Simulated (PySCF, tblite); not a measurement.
# C₂H₅BCl₂N₂: geometry, infrared bands and NMR shifts

Aim: predict the infrared bands and NMR shifts of C₂H₅BCl₂N₂ (`N#CC[B-]([NH3+])(Cl)Cl`).

Programs: tblite 0.8.0 and PySCF 2.14.0, with density-fitted response routines of our own. Each step states its level of theory. These are calculated values for one molecule in the gas phase, unless marked as measured. Atoms are numbered from 0 throughout.

**1. The starting structure**

12 atoms, charge 0, multiplicity 1; geometry from: force field or distance geometry start.

Bonds of the start (Å): N0–C1 1.18, C1–C2 1.47, C2–B3 1.60, B3–N4 1.51, B3–Cl5 1.82, B3–Cl6 1.87, C2–H7 1.09, C2–H8 1.09, N4–H9 1.06, N4–H10 1.05, N4–H11 1.06.

**2. Optimising the geometry with GFN2-xTB**

Job settings and geometry (Å):

```
{"job": {"kind": "relax", "xc": "GFN2-xTB", "basis": "xTB"}, "charge": 0, "multiplicity": 1}
N     -1.534700    -2.161300     0.857700
C     -1.371000    -1.114100     0.346700
C     -1.138300     0.192700    -0.282100
B      0.264300     0.724800     0.281000
N      1.310100    -0.148700    -0.370600
Cl     0.560400     2.490400    -0.031900
Cl     0.230800     0.277900     2.092900
H     -0.991300     0.097100    -1.360000
H     -1.985900     0.810800     0.020600
H      2.001300    -0.464600     0.366500
H      1.788200     0.314100    -1.178300
H      0.867300    -1.020000    -0.768500
```

Run with:

```
OMP_NUM_THREADS=1 python probes_run.py task.json out
```

The driver reads the jobs from task.json and runs them one after another.

The program printed:

```text
step      E/eV     max force
  0    -626.32654    3.843
  1    -626.25761   11.436
  2    -626.62507    1.269
  3    -626.66853    0.656
  4    -626.74046    0.847
  5    -626.77710    0.839
  6    -626.80595    0.473
  7    -626.82219    0.432
  8    -626.83598    0.390
  9    -626.84553    0.381
 10    -626.85186    0.206
 11    -626.85764    0.205
 12    -626.86304    0.249
 13    -626.86816    0.240
 14    -626.87413    0.212
 15    -626.88138    0.238
 16    -626.88934    0.251
 17    -626.89651    0.242
 18    -626.90138    0.173
 19    -626.90471    0.140
 20    -626.90783    0.163
 21    -626.91088    0.164
 22    -626.91391    0.204
 23    -626.91673    0.173
 24    -626.91896    0.110
 25    -626.92081    0.129
 26    -626.92287    0.189
 27    -626.92515    0.202
 28    -626.92697    0.133
 29    -626.92793    0.079
 30    -626.92845    0.064
 31    -626.92906    0.100
 32    -626.92998    0.126
 33    -626.93106    0.107
 34    -626.93219    0.101
 35    -626.93352    0.105
 36    -626.93556    0.182
 37    -626.93894    0.275
 38    -626.94470    0.335
 39    -626.94996    0.541
 40    -626.95817    0.265
 41    -626.96243    0.220
 42    -626.96899    0.294
 43    -626.97366    0.459
 44    -626.97509    0.526
 45    -626.97969    0.258
 46    -626.98162    0.243
 47    -626.98517    0.155
 48    -626.98792    0.140
 49    -626.98991    0.166
 50    -626.99115    0.129
 51    -626.99230    0.183
 52    -626.99337    0.083
 53    -626.99435    0.087
 54    -626.99483    0.175
 55    -626.99550    0.173
 56    -626.99603    0.128
 57    -626.99639    0.066
 58    -626.99665    0.044
 59    -626.99686    0.042
 60    -626.99701    0.041
 61    -626.99708    0.019
 62    -626.99712    0.016
 63    -626.99714    0.015
 64    -626.99717    0.018
 65    -626.99722    0.021
 66    -626.99727    0.020
 67    -626.99731    0.017
 68    -626.99734    0.014
 69    -626.99735    0.012
 70    -626.99737    0.010
 71    -626.99740    0.011
 72    -626.99742    0.015
 73    -626.99745    0.016
 74    -626.99748    0.016
 75    -626.99751    0.016
 76    -626.99754    0.014
 77    -626.99756    0.015
 78    -626.99759    0.018
 79    -626.99762    0.018
 80    -626.99766    0.022
 81    -626.99772    0.025
 82    -626.99779    0.024
 83    -626.99785    0.024
 84    -626.99793    0.028
 85    -626.99802    0.026
 86    -626.99809    0.021
 87    -626.99815    0.023
 88    -626.99821    0.023
 89    -626.99828    0.026
 90    -626.99838    0.042
 91    -626.99851    0.039
 92    -626.99860    0.019
 93    -626.99864    0.023
 94    -626.99866    0.015
 95    -626.99869    0.010
 96    -626.99869    0.006
```

Step by step: (not every step is listed) (the energy doesn't fall at every step)

| step | energy from step 0 (eV) | largest force (eV/Å) |
| --- | --- | --- |
| 0 | 0.0000 | 3.8433 |
| 1 | 0.0689 | 11.4356 |
| 2 | -0.2985 | 1.2694 |
| 3 | -0.3420 | 0.6562 |
| 4 | -0.4139 | 0.8473 |
| 5 | -0.4506 | 0.8392 |
| 6 | -0.4794 | 0.4728 |
| 7 | -0.4956 | 0.4323 |
| 8 | -0.5094 | 0.3900 |
| 16 | -0.5628 | 0.2511 |
| 24 | -0.5924 | 0.1103 |
| 32 | -0.6034 | 0.1261 |
| 40 | -0.6316 | 0.2649 |
| 48 | -0.6614 | 0.1395 |
| 56 | -0.6695 | 0.1278 |
| 64 | -0.6706 | 0.0181 |
| 72 | -0.6709 | 0.0147 |
| 80 | -0.6711 | 0.0216 |
| 88 | -0.6717 | 0.0227 |
| 91 | -0.6720 | 0.0390 |
| 92 | -0.6721 | 0.0192 |
| 93 | -0.6721 | 0.0232 |
| 94 | -0.6721 | 0.0149 |
| 95 | -0.6721 | 0.0100 |
| 96 | -0.6721 | 0.0058 |

Close pairs (by a distance rule), those that changed most:

| bond | before (Å) | after (Å) | change (Å) |
| --- | --- | --- | --- |
| B3–N4 | 1.510 | 1.642 | +0.132 |
| C2–B3 | 1.602 | 1.641 | +0.038 |
| C1–C2 | 1.469 | 1.430 | -0.038 |
| N4–H9 | 1.059 | 1.021 | -0.038 |
| B3–Cl6 | 1.867 | 1.835 | -0.031 |
| N4–H11 | 1.055 | 1.025 | -0.031 |
| N0–C1 | 1.177 | 1.146 | -0.030 |
| N4–H10 | 1.046 | 1.021 | -0.026 |

The next job starts from the end point, and lists it.

**3. Infrared spectrum with GFN2-xTB**

Job settings and geometry (Å):

```
{"job": {"kind": "ir", "xc": "GFN2-xTB", "basis": "xTB"}, "charge": 0, "multiplicity": 1}
N     -1.259188    -2.317971    -0.094752
C     -1.332653    -1.173861    -0.101763
C     -1.274792     0.255066    -0.133004
B      0.214233     0.771495     0.323441
N      1.335947    -0.313699    -0.188285
Cl     0.709351     2.338182    -0.497098
Cl     0.447288     0.813520     2.143594
H     -1.513477     0.585152    -1.146683
H     -2.045503     0.653131     0.528938
H      2.186046    -0.182482     0.361708
H      1.548717    -0.163241    -1.175203
H      0.985229    -1.265976    -0.046921
```

The program printed:

```text
mode    cm-1     km/mol
  1      43.3     12.92
  2     121.5      9.69
  3     124.6     10.34
  4     184.1     12.34
  5     205.9      7.18
  6     262.5      2.54
  7     283.2     13.07
  8     299.2      9.38
  9     376.6      4.18
 10     440.3      5.23
 11     504.8      0.80
 12     575.7      2.02
 13     633.6     36.80
 14     758.4      7.78
 15     814.5     56.90
 16     878.6    147.85
 17     937.8    106.64
 18    1016.1     32.24
 19    1088.5      3.95
 20    1213.5    113.75
 21    1291.6    343.37
 22    1418.1     20.28
 23    1445.9     67.56
 24    1453.8     46.79
 25    2390.2    294.91
 26    2972.5      9.84
 27    2996.9      9.51
 28    3282.2     76.39
 29    3347.2     41.17
 30    3351.5     26.58
```

Which atoms move in the most intense modes:

| cm⁻¹ | km/mol | atoms |
| --- | --- | --- |
| 814 | 56.9 | H11 25 %, C2 16 %, B3 16 %, H10 12 % |
| 879 | 147.8 | B3 27 %, C2 18 %, H10 14 %, H8 13 % |
| 938 | 106.6 | B3 54 %, C2 17 %, H9 11 % |
| 1214 | 113.8 | C2 35 %, H7 33 %, H8 27 % |
| 1292 | 343.4 | H11 31 %, H9 27 %, H10 27 %, N4 14 % |
| 1446 | 67.6 | H11 47 %, H10 38 % |
| 2390 | 294.9 | C1 60 %, N0 39 % |
| 3282 | 76.4 | H11 94 % |

**4. Nuclear shieldings: PBE0/pcSseg-1**

Same as in step 3 but for these lines:

```diff
@@ -1,2 +1,2 @@
-{"job": {"kind": "ir", "xc": "GFN2-xTB", "basis": "xTB"}, "charge": 0, "multiplicity": 1}
+{"job": {"kind": "nmr", "xc": "PBE0", "basis": "pcSseg-1"}, "charge": 0, "multiplicity": 1}
 N     -1.259188    -2.317971    -0.094752
```

Method: GIAO PBE0/pcSseg-1 NMR shielding, non-relativistic, gas phase.

The program printed:

```text
coarse grid: 11736 points
cycle   1  E = -1133.3720285293  dE =  7.975e-01  |g| = 5.031e-01  |ddm| = 3.106e+00
cycle   2  E = -1133.2656472723  dE =  1.064e-01  |g| = 8.915e-01  |ddm| = 1.368e+00
cycle   3  E = -1133.4356948395  dE = -1.700e-01  |g| = 1.742e-01  |ddm| = 7.884e-01
cycle   4  E = -1133.4424072668  dE = -6.712e-03  |g| = 4.157e-02  |ddm| = 1.665e-01
cycle   5  E = -1133.4427247027  dE = -3.174e-04  |g| = 1.186e-02  |ddm| = 3.757e-02
cycle   6  E = -1133.4427586696  dE = -3.397e-05  |g| = 3.060e-03  |ddm| = 1.433e-02
cycle   7  E = -1133.4427608220  dE = -2.152e-06  |g| = 9.195e-04  |ddm| = 3.390e-03
final grid: 105960 points
cycle   8  E = -1133.4738901161  dE = -4.445e-05  |g| = 7.875e-03  |ddm| = 2.449e-02
cycle   9  E = -1133.4738840122  dE =  6.104e-06  |g| = 9.271e-03  |ddm| = 1.342e-02
cycle  10  E = -1133.4739031047  dE = -1.909e-05  |g| = 1.460e-03  |ddm| = 7.859e-03
cycle  11  E = -1133.4739034094  dE = -3.047e-07  |g| = 7.718e-04  |ddm| = 1.610e-03
cycle  12  E = -1133.4739035303  dE = -1.209e-07  |g| = 1.416e-04  |ddm| = 5.473e-04
cycle  13  E = -1133.4739035348  dE = -4.494e-09  |g| = 2.727e-05  |ddm| = 1.252e-04
cycle  14  E = -1133.4739035350  dE = -1.764e-10  |g| = 7.030e-06  |ddm| = 2.706e-05
converged SCF energy = -1133.4739035350

GIAO shielding tensors (ppm)
atom      isotropic    diamagn.    paramagn.     s11        s22        s33       span
  0 N      -26.183     340.352    -366.535   -193.262   -179.888    294.600    487.862
  1 C       58.599     263.055    -204.456    -61.785    -52.189    289.770    351.555
  2 C      172.831     252.569     -79.738    157.873    173.392    187.227     29.354
  3 B      100.326     179.840     -79.513     87.097    106.131    107.751     20.655
  4 N      189.310     319.427    -130.118    166.209    186.000    215.720     49.512
  5 Cl     868.512    1147.493    -278.981    751.701    850.934   1002.901    251.200
  6 Cl     869.702    1147.791    -278.089    773.472    853.885    981.750    208.277
  7 H       29.960      29.366       0.594     24.548     29.773     35.559     11.011
  8 H       29.645      27.996       1.648     25.670     28.157     35.107      9.437
  9 H       28.221      29.382      -1.161     23.049     26.307     35.306     12.257
 10 H       28.517      30.359      -1.842     22.898     25.545     37.109     14.211
 11 H       26.599      32.024      -5.424     19.732     24.468     35.598     15.867
```

It took 20 s on 1 thread of Arm Neoverse V1, shared host; peak memory 0.73 GiB.

The references, computed at this level on geometries of the same kind, shield at (ppm): 1H TMS 31.72, 13C TMS 186.9, 15N NH3 267.7, 11B BF3·OEt2 100.1, 35Cl HCl 950. Their shielding less the atom's gives the shift. The references are single molecules in the gas phase, so shifts against H2O, NH3, PH3, H3PO4 or CFCl3 are not on the usual liquid scales and can be off by tens of ppm. Atoms listed in one row are averaged.

| atoms | environment | σ (ppm) | δ (ppm) | δ scaled to CDCl3 |
| --- | --- | --- | --- | --- |
| C1 | nitrile carbon | 58.6 | 128.3 | 123.3 |
| C2 | sp3 CH2 bonded to B, α to a nitrile | 172.8 | 14.1 | 11.8 |
| H9, H10, H11 | hydrogen on a donor nitrogen of a Lewis adduct | 27.78 | 3.94 | – |
| H7, H8 | hydrogen on an sp3 CH2 bonded to B, α to a nitrile | 29.80 | 1.91 | 1.91 |
| N0 | nitrile nitrogen | -26.2 | 293.9 | – |
| N4 | donor nitrogen of a Lewis adduct | 189.3 | 78.4 | – |
| B3 | boron bonded to C, 2 Cl, N | 100.3 | -0.3 | – |
| Cl5, Cl6 | chlorine bonded to B | 869 | 81 | – |

The scaled column applies a straight-line fit of computed shieldings to shifts measured in CDCl3, with any fitted terms for Cl, Br or S neighbours (root-mean-square error 0.16 ppm for H, 1.9 ppm for C).

The run also stored atomic charges by several schemes (e):

| atoms | Mulliken | IAO | Hirshfeld | ESP fit |
| --- | --- | --- | --- | --- |
| N0 | -0.28 | -0.29 | -0.25 | -0.51 |
| C1 | 0.01 | 0.15 | 0.08 | 0.39 |
| C2 | -0.36 | -0.45 | -0.13 | -0.30 |
| B3 | 0.45 | 0.13 | 0.12 | 0.19 |
| N4 | -0.35 | -0.44 | -0.09 | -0.74 |
| Cl5, Cl6 | -0.29 | -0.21 | -0.17 | -0.24 |

Mayer bond orders: N0–C1 2.99, C1–C2 1.05, C2–B3 0.88, B3–N4 0.64, B3–Cl5 1.00, B3–Cl6 1.04.

**5. Summary of results**

```
                                                                quantity                  value
                               strongest single infrared mode (GFN2-xTB)  1292 cm⁻¹, 343 km/mol
                                            zero-point energy (GFN2-xTB)          49.6 kcal/mol
                                  13C shifts against TMS (PBE0/pcSseg-1)        128.3, 14.1 ppm
  1H shifts against TMS (PBE0/pcSseg-1, means over atoms taken as alike)         3.94, 1.91 ppm
                                  15N shifts against NH3 (PBE0/pcSseg-1)        293.9, 78.4 ppm
                             11B shifts against BF3·OEt2 (PBE0/pcSseg-1)               -0.3 ppm
35Cl shifts against HCl (PBE0/pcSseg-1, means over atoms taken as alike)                 81 ppm
```

In words: The optimisation took 96 steps and gained 0.672 eV; among the close pairs (by a distance rule), B3–N4 changed most, from 1.510 to 1.642 Å. All 30 modes are real, so the xTB geometry is a minimum. The strongest single mode, at 1292 cm⁻¹, moves mainly H11, H9 and H10. Unscaled tight-binding wavenumbers are off by several per cent, some by more. Its intensities can rank the bands wrongly. At PBE0/pcSseg-1: Shielding is most anisotropic at N0 (span 488 ppm, paramagnetic term -367 ppm).
